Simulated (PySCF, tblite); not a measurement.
# C5H13AlS: geometry, infrared bands and NMR shifts

What infrared bands and NMR shifts should C5H13AlS (`CCC[S@@+]1C[CH2][AlH2-]1`) show?

Computed with tblite 0.8.0 and PySCF 2.14.0, with density-fitted response routines of our own, on a single molecule in the gas phase. Atoms count from 0, in the outputs and in this text.

## Step 1: The molecule as given

20 atoms, charge 0, multiplicity 1; geometry from: force field or distance geometry start.

Bonds of the start (Å): C0–C1 1.50, C1–C2 1.51, C2–S3 1.78, S3–C4 1.75, C4–C5 1.51, C5–Al6 1.97, Al6–S3 2.21, C0–H7 1.10, C0–H8 1.12, C0–H9 1.12, C1–H10 1.12, C1–H11 1.12, C2–H12 1.10, C2–H13 1.12, C4–H14 1.13, C4–H15 1.11, C5–H16 1.11, C5–H17 1.11, Al6–H18 1.58, Al6–H19 1.58.

## Step 2: Optimising the geometry with GFN2-xTB

What the job is given:

```
{"job": {"kind": "relax", "xc": "GFN2-xTB", "basis": "xTB"}, "charge": 0, "multiplicity": 1}
C      2.633600     0.541200    -0.387300
C      1.905800    -0.764400    -0.543200
C      0.882400    -1.026100     0.533600
S     -0.345000     0.255600     0.457700
C     -1.235400     0.415800    -1.038200
C     -2.329800     1.130900    -0.277600
Al    -2.393000    -0.305200     1.062700
H      2.085500     1.337800    -0.917500
H      3.670800     0.467300    -0.801700
H      2.741700     0.846700     0.686700
H      1.406400    -0.734000    -1.544900
H      2.673400    -1.583700    -0.519500
H      0.435900    -2.026800     0.483100
H      1.406900    -0.910100     1.517200
H     -0.791400     1.116300    -1.798800
H     -1.604600    -0.529900    -1.484600
H     -3.243000     1.207500    -0.910000
H     -2.075100     2.150900     0.089300
H     -2.854100     0.062900     2.533100
H     -2.976100    -1.642100     0.447000
```

The run is started by

```sh
OMP_NUM_THREADS=1 python probes_run.py task.json out
```

The driver reads the jobs from task.json and runs them one after another.

The log of the run:

```text
step      E/eV     max force
  0    -587.48045    3.402
  1    -587.93889    1.914
  2    -588.16684    1.176
  3    -588.32713    0.858
  4    -588.43831    0.724
  5    -588.53043    0.688
  6    -588.59741    0.526
  7    -588.64537    0.483
  8    -588.68405    0.442
  9    -588.72155    0.399
 10    -588.75052    0.379
 11    -588.76915    0.312
 12    -588.78315    0.322
 13    -588.79681    0.267
 14    -588.80907    0.275
 15    -588.81844    0.251
 16    -588.82641    0.248
 17    -588.83468    0.262
 18    -588.84260    0.255
 19    -588.84949    0.188
 20    -588.85612    0.217
 21    -588.86372    0.253
 22    -588.87251    0.251
 23    -588.88175    0.226
 24    -588.89107    0.284
 25    -588.90050    0.326
 26    -588.90949    0.255
 27    -588.91698    0.185
 28    -588.92204    0.160
 29    -588.92527    0.182
 30    -588.92826    0.171
 31    -588.93226    0.175
 32    -588.93723    0.203
 33    -588.94206    0.173
 34    -588.94581    0.168
 35    -588.94915    0.152
 36    -588.95329    0.159
 37    -588.95792    0.152
 38    -588.96146    0.130
 39    -588.96364    0.127
 40    -588.96568    0.122
 41    -588.96827    0.123
 42    -588.97180    0.138
 43    -588.97498    0.122
 44    -588.97773    0.137
 45    -588.97998    0.123
 46    -588.98227    0.118
 47    -588.98447    0.122
 48    -588.98661    0.119
 49    -588.98869    0.118
 50    -588.99079    0.114
 51    -588.99313    0.116
 52    -588.99579    0.123
 53    -588.99861    0.143
 54    -589.00060    0.140
 55    -589.00301    0.139
 56    -589.00469    0.102
 57    -589.00800    0.100
 58    -589.00924    0.099
 59    -589.01312    0.119
 60    -589.01531    0.099
 61    -589.01714    0.080
 62    -589.01831    0.085
 63    -589.01960    0.097
 64    -589.02125    0.095
 65    -589.02284    0.099
 66    -589.02396    0.076
 67    -589.02510    0.070
 68    -589.02617    0.073
 69    -589.02728    0.068
 70    -589.02832    0.078
 71    -589.02911    0.078
 72    -589.02982    0.079
 73    -589.03045    0.061
 74    -589.03123    0.047
 75    -589.03160    0.042
 76    -589.03203    0.045
 77    -589.03238    0.041
 78    -589.03290    0.055
 79    -589.03356    0.062
 80    -589.03426    0.050
 81    -589.03491    0.053
 82    -589.03551    0.050
 83    -589.03613    0.055
 84    -589.03669    0.054
 85    -589.03706    0.035
 86    -589.03729    0.028
 87    -589.03745    0.026
 88    -589.03767    0.030
 89    -589.03788    0.031
 90    -589.03822    0.035
 91    -589.03854    0.041
 92    -589.03886    0.045
 93    -589.03917    0.041
 94    -589.03955    0.041
 95    -589.04009    0.053
 96    -589.04080    0.052
 97    -589.04153    0.057
 98    -589.04216    0.047
 99    -589.04282    0.049
100    -589.04374    0.060
101    -589.04505    0.079
102    -589.04646    0.080
103    -589.04694    0.118
104    -589.04815    0.054
105    -589.04868    0.051
106    -589.04955    0.055
107    -589.05006    0.054
108    -589.05059    0.053
109    -589.05106    0.055
110    -589.05181    0.069
111    -589.05295    0.080
112    -589.05464    0.093
113    -589.05631    0.102
114    -589.05796    0.110
115    -589.05941    0.121
116    -589.06132    0.095
117    -589.06314    0.084
118    -589.06453    0.101
119    -589.06582    0.095
120    -589.06746    0.115
121    -589.06936    0.124
122    -589.07083    0.165
123    -589.07318    0.126
124    -589.07549    0.103
125    -589.07891    0.110
126    -589.08311    0.163
127    -589.08658    0.148
128    -589.08967    0.138
129    -589.09162    0.078
130    -589.09251    0.103
131    -589.09348    0.101
132    -589.09443    0.061
133    -589.09493    0.058
134    -589.09550    0.055
135    -589.09632    0.055
136    -589.09688    0.056
137    -589.09763    0.062
138    -589.09845    0.059
139    -589.09915    0.073
140    -589.10065    0.082
141    -589.10313    0.093
142    -589.10517    0.109
143    -589.10794    0.136
144    -589.11033    0.114
145    -589.10808    0.382
146    -589.11457    0.099
147    -589.11664    0.088
148    -589.12183    0.104
149    -589.12471    0.150
150    -589.12749    0.104
151    -589.12940    0.111
152    -589.13174    0.107
153    -589.13351    0.070
154    -589.13491    0.062
155    -589.13571    0.046
156    -589.13630    0.044
157    -589.13668    0.042
158    -589.13701    0.034
159    -589.13737    0.036
160    -589.13770    0.036
161    -589.13808    0.046
162    -589.13843    0.041
163    -589.13874    0.032
164    -589.13900    0.029
165    -589.13922    0.031
166    -589.13944    0.036
167    -589.13969    0.034
168    -589.13999    0.045
169    -589.14037    0.053
170    -589.14089    0.056
171    -589.14153    0.047
172    -589.14223    0.058
173    -589.14286    0.054
174    -589.14337    0.050
175    -589.14385    0.071
176    -589.14442    0.064
177    -589.14526    0.060
178    -589.14613    0.073
179    -589.14703    0.064
180    -589.14792    0.060
181    -589.14869    0.070
182    -589.14939    0.093
183    -589.15005    0.086
184    -589.15073    0.044
185    -589.15126    0.034
186    -589.15148    0.047
187    -589.15163    0.026
188    -589.15169    0.016
189    -589.15173    0.009
```

Step by step: (not every step is listed)

| step | energy from step 0 (eV) | largest force (eV/Å) |
| --- | --- | --- |
| 0 | 0.0000 | 3.4021 |
| 1 | -0.4584 | 1.9142 |
| 2 | -0.6864 | 1.1763 |
| 3 | -0.8467 | 0.8577 |
| 4 | -0.9579 | 0.7243 |
| 5 | -1.0500 | 0.6881 |
| 6 | -1.1170 | 0.5260 |
| 7 | -1.1649 | 0.4828 |
| 8 | -1.2036 | 0.4424 |
| 25 | -1.4200 | 0.3263 |
| 42 | -1.4914 | 0.1382 |
| 59 | -1.5327 | 0.1187 |
| 76 | -1.5516 | 0.0455 |
| 93 | -1.5587 | 0.0413 |
| 110 | -1.5714 | 0.0689 |
| 127 | -1.6061 | 0.1482 |
| 144 | -1.6299 | 0.1138 |
| 161 | -1.6576 | 0.0465 |
| 178 | -1.6657 | 0.0732 |
| 184 | -1.6703 | 0.0442 |
| 185 | -1.6708 | 0.0338 |
| 186 | -1.6710 | 0.0470 |
| 187 | -1.6712 | 0.0255 |
| 188 | -1.6712 | 0.0157 |
| 189 | -1.6713 | 0.0093 |

Distances of close pairs at the start and the end, largest changes first:

| bond | before (Å) | after (Å) | change (Å) |
| --- | --- | --- | --- |
| S3–Al6 | 2.208 | 2.495 | +0.287 |
| S3–C4 | 1.748 | 1.832 | +0.084 |
| C5–Al6 | 1.965 | 2.030 | +0.065 |
| C2–S3 | 1.776 | 1.825 | +0.049 |
| C4–H14 | 1.125 | 1.090 | -0.035 |
| C0–H9 | 1.122 | 1.087 | -0.035 |
| C0–H8 | 1.119 | 1.087 | -0.032 |
| C2–H13 | 1.121 | 1.090 | -0.030 |

The next job starts from the end point, and lists it.

## Step 3: Infrared spectrum with GFN2-xTB

What the job is given:

```
{"job": {"kind": "ir", "xc": "GFN2-xTB", "basis": "xTB"}, "charge": 0, "multiplicity": 1}
C      2.822999     0.104532    -0.337671
C      1.590121    -0.684496    -0.758120
C      0.564867    -0.780781     0.360425
S     -0.136718     0.831185     0.849831
C     -1.171358     1.224294    -0.609869
C     -2.314974     0.205732    -0.723520
Al    -2.365572    -0.210188     1.263069
H      2.540325     1.107586    -0.027251
H      3.525715     0.179301    -1.163428
H      3.320160    -0.383362     0.497038
H      1.139796    -0.218543    -1.636752
H      1.880143    -1.700186    -1.039401
H     -0.269331    -1.436992     0.088350
H      1.027347    -1.162493     1.271111
H     -1.549760     2.222794    -0.388684
H     -0.516977     1.291037    -1.479684
H     -2.018521    -0.593912    -1.418630
H     -3.167701     0.699859    -1.207190
H     -2.977591     0.889489     2.175218
H     -1.928119    -1.574177     1.872424
```

The log of the run:

```text
mode    cm-1     km/mol
  1      31.5      0.52
  2      86.9      0.05
  3     119.7      0.35
  4     152.4      0.73
  5     189.6      0.45
  6     223.7      0.55
  7     259.5      3.91
  8     292.5      8.49
  9     318.9      1.30
 10     367.2      5.67
 11     420.0      0.70
 12     429.6      1.72
 13     540.8    138.19
 14     580.8     68.69
 15     608.0    197.61
 16     667.2    172.35
 17     682.4     14.86
 18     752.9    400.37
 19     792.3     10.90
 20     822.5     13.88
 21     865.4      7.07
 22     941.0      5.60
 23     991.4     10.43
 24    1035.0      1.99
 25    1066.5      1.78
 26    1070.4     13.45
 27    1104.3     23.79
 28    1115.9      1.38
 29    1194.5      0.49
 30    1211.3      4.45
 31    1230.1      9.73
 32    1234.9      0.70
 33    1267.8      6.56
 34    1335.9      0.98
 35    1413.6      8.62
 36    1421.5      2.32
 37    1442.8      0.45
 38    1467.1      2.26
 39    1486.5      1.74
 40    1495.3      4.61
 41    1501.5      3.42
 42    1720.7    268.33
 43    1739.0    354.22
 44    2868.6     39.16
 45    2902.0      7.93
 46    2906.5     27.67
 47    2961.1     27.81
 48    2963.6     28.91
 49    2984.2     11.07
 50    2987.8      9.93
 51    2994.2     17.90
 52    3042.4     33.37
 53    3045.0     39.55
 54    3047.9     17.60
```

The strongest bands and the atoms that carry them (share of the mass-weighted mode):

| cm⁻¹ | km/mol | atoms |
| --- | --- | --- |
| 541 | 138.2 | H18 27 %, H19 17 %, H16 15 %, C5 14 % |
| 581 | 68.7 | C5 41 %, H18 16 %, Al6 15 %, H19 12 % |
| 608 | 197.6 | H19 22 %, H18 15 %, C4 14 %, C5 12 % |
| 667 | 172.3 | C2 23 %, C4 14 %, H18 13 %, S3 11 % |
| 753 | 400.4 | H19 47 %, H18 36 % |
| 1721 | 268.3 | H19 91 % |
| 1739 | 354.2 | H18 91 % |
| 3045 | 39.5 | H8 44 %, H7 40 % |

## Step 4: NMR shieldings: PBE0/pcSseg-1

Same as in step 3 but for these lines:

```diff
@@ -1,2 +1,2 @@
-{"job": {"kind": "ir", "xc": "GFN2-xTB", "basis": "xTB"}, "charge": 0, "multiplicity": 1}
+{"job": {"kind": "nmr", "xc": "PBE0", "basis": "pcSseg-1"}, "charge": 0, "multiplicity": 1}
 C      2.822999     0.104532    -0.337671
```

Method: GIAO PBE0/pcSseg-1 NMR shielding, non-relativistic, gas phase.

The log of the run:

```text
coarse grid: 16744 points
cycle   1  E = -838.3207331202  dE =  4.658e-01  |g| = 4.290e-01  |ddm| = 3.876e+00
cycle   2  E = -838.3103315950  dE =  1.040e-02  |g| = 4.802e-01  |ddm| = 8.006e-01
cycle   3  E = -838.3706732369  dE = -6.034e-02  |g| = 5.362e-02  |ddm| = 4.612e-01
cycle   4  E = -838.3713572932  dE = -6.841e-04  |g| = 2.454e-02  |ddm| = 9.103e-02
cycle   5  E = -838.3715090893  dE = -1.518e-04  |g| = 5.663e-03  |ddm| = 2.867e-02
cycle   6  E = -838.3715166710  dE = -7.582e-06  |g| = 1.373e-03  |ddm| = 6.190e-03
final grid: 149512 points
cycle   7  E = -838.4167414282  dE = -3.790e-05  |g| = 1.018e-02  |ddm| = 3.213e-02
cycle   8  E = -838.4167204444  dE =  2.098e-05  |g| = 1.358e-02  |ddm| = 2.105e-02
cycle   9  E = -838.4167679068  dE = -4.746e-05  |g| = 7.110e-04  |ddm| = 1.272e-02
cycle  10  E = -838.4167680295  dE = -1.227e-07  |g| = 2.206e-04  |ddm| = 9.480e-04
cycle  11  E = -838.4167680410  dE = -1.151e-08  |g| = 5.568e-05  |ddm| = 2.219e-04
cycle  12  E = -838.4167680417  dE = -7.017e-10  |g| = 2.101e-05  |ddm| = 8.476e-05
converged SCF energy = -838.4167680417

GIAO shielding tensors (ppm)
atom      isotropic    diamagn.    paramagn.     s11        s22        s33       span
  0 C      173.079     247.197     -74.119    158.938    172.614    187.684     28.747
  1 C      165.131     248.351     -83.219    153.578    167.763    174.053     20.475
  2 C      144.471     254.711    -110.240    121.582    147.003    164.827     43.245
  3 S      553.569    1059.680    -506.111    420.698    529.830    710.180    289.482
  4 C      152.610     254.153    -101.543    123.062    156.915    177.854     54.792
  5 C      180.064     251.230     -71.166    156.435    180.497    203.259     46.824
  6 Al     385.000     794.248    -409.248    370.795    388.898    395.306     24.511
  7 H       30.143      30.464      -0.320     24.320     31.600     34.510     10.190
  8 H       30.576      27.757       2.819     25.799     27.469     38.461     12.662
  9 H       31.018      29.217       1.801     26.718     28.406     37.931     11.213
 10 H       30.086      32.741      -2.655     24.881     30.651     34.726      9.845
 11 H       29.908      30.461      -0.553     24.175     28.398     37.150     12.974
 12 H       27.910      33.572      -5.662     22.253     28.415     33.063     10.810
 13 H       29.404      33.446      -4.042     24.158     28.259     35.795     11.637
 14 H       28.572      32.057      -3.485     23.168     27.641     34.907     11.739
 15 H       28.324      32.814      -4.490     22.227     28.147     34.598     12.370
 16 H       30.399      31.521      -1.123     25.646     29.832     35.718     10.072
 17 H       30.676      29.422       1.254     25.871     27.449     38.709     12.838
 18 H       26.827      29.476      -2.650     23.739     24.807     31.933      8.193
 19 H       27.146      29.271      -2.125     23.333     26.175     31.930      8.597
```

Wall time 60 s (1 thread of Arm Neoverse N1, shared host); peak memory 0.89 GiB.

The references, computed at this level on geometries of the same kind, shield at (ppm): 1H TMS 31.72, 13C TMS 186.9, 33S CS2 504, 27Al AlH4- 490.0. Their shielding less the atom's gives the shift. The references are single molecules in the gas phase. Shifts against hydride references such as AlH4− lie on their own scale. Atoms listed in one row are averaged.

| atoms | environment | σ (ppm) | δ (ppm) |
| --- | --- | --- | --- |
| C2 | sp3 CH2 bonded to S | 144.5 | 42.5 |
| C4 | sp3 CH2 bonded to S | 152.6 | 34.3 |
| C1 | sp3 CH2 | 165.1 | 21.8 |
| C0 | methyl carbon | 173.1 | 13.8 |
| C5 | sp3 CH2 bonded to Al | 180.1 | 6.9 |
| H18 | hydrogen on an aluminium bonded to C, S, in a 4-membered ring | 26.83 | 4.89 |
| H19 | hydrogen on an aluminium bonded to C, S, in a 4-membered ring | 27.15 | 4.57 |
| H12 | hydrogen on an sp3 CH2 bonded to S | 27.91 | 3.81 |
| H15 | hydrogen on an sp3 CH2 bonded to S | 28.32 | 3.39 |
| H14 | hydrogen on an sp3 CH2 bonded to S | 28.57 | 3.14 |
| H13 | hydrogen on an sp3 CH2 bonded to S | 29.40 | 2.31 |
| H11 | hydrogen on an sp3 CH2 | 29.91 | 1.81 |
| H10 | hydrogen on an sp3 CH2 | 30.09 | 1.63 |
| H16 | hydrogen on an sp3 CH2 bonded to Al | 30.40 | 1.32 |
| H7, H8, H9 | hydrogen on a methyl carbon | 30.58 | 1.14 |
| H17 | hydrogen on an sp3 CH2 bonded to Al | 30.68 | 1.04 |
| S3 | sulfur bonded to 2 C, Al, in a 4-membered ring | 554 | -50 |
| Al6 | aluminium bonded to C, S, 2 H, in a 4-membered ring | 385.0 | 105.0 |

The run also stored atomic charges by several schemes (e):

| atoms | Mulliken | IAO | Hirshfeld | ESP fit |
| --- | --- | --- | --- | --- |
| C0 | -0.28 | -0.42 | -0.12 | -0.20 |
| C1 | -0.26 | -0.25 | -0.07 | -0.03 |
| C2 | -0.35 | -0.33 | -0.06 | 0.06 |
| S3 | -0.07 | 0.20 | 0.13 | -0.21 |
| C4 | -0.32 | -0.32 | -0.06 | 0.03 |
| C5 | -0.57 | -0.62 | -0.23 | -0.55 |
| Al6 | 0.74 | 0.56 | 0.34 | 0.74 |

Mayer bond orders: C0–C1 1.05, C1–C2 1.02, C2–S3 0.96, S3–C4 0.94, C4–C5 0.98, C5–Al6 0.76, Al6–S3 0.32.

Ring of atoms S3, C4, C5, Al6: NICS(0) -3.5, NICS(1) -1.8, NICS(1)zz 2.7 ppm (means of both faces).

## Step 5: Outcome

| quantity | value |
| --- | --- |
| strongest single infrared mode (GFN2-xTB) | 753 cm⁻¹, 400 km/mol |
| zero-point energy (GFN2-xTB) | 100.6 kcal/mol |
| 13C shifts against TMS (PBE0/pcSseg-1) | 42.5, 34.3, 21.8, 13.8, 6.9 ppm |
| 1H shifts against TMS (PBE0/pcSseg-1, means over atoms taken as alike) | 4.89, 4.57, 3.81, 3.39, 3.14, 2.31, 1.81, 1.63, 1.32, 1.14, 1.04 ppm |
| 33S shifts against CS2 (PBE0/pcSseg-1) | -50 ppm |
| 27Al shifts against AlH4- (PBE0/pcSseg-1) | 105.0 ppm |

**Reading.** Over 189 steps the energy fell by 1.671 eV; of the close pairs, S3–Al6 changed most, 2.208 to 2.495 Å. All 54 modes are real, so the xTB geometry is a minimum. The strongest single mode, at 753 cm⁻¹, moves mainly H19 and H18. Unscaled tight-binding wavenumbers are off by several per cent, some by more. Its intensities can rank the bands wrongly. At PBE0/pcSseg-1: The largest span, 289 ppm, is at S3, where the paramagnetic term is -506 ppm.
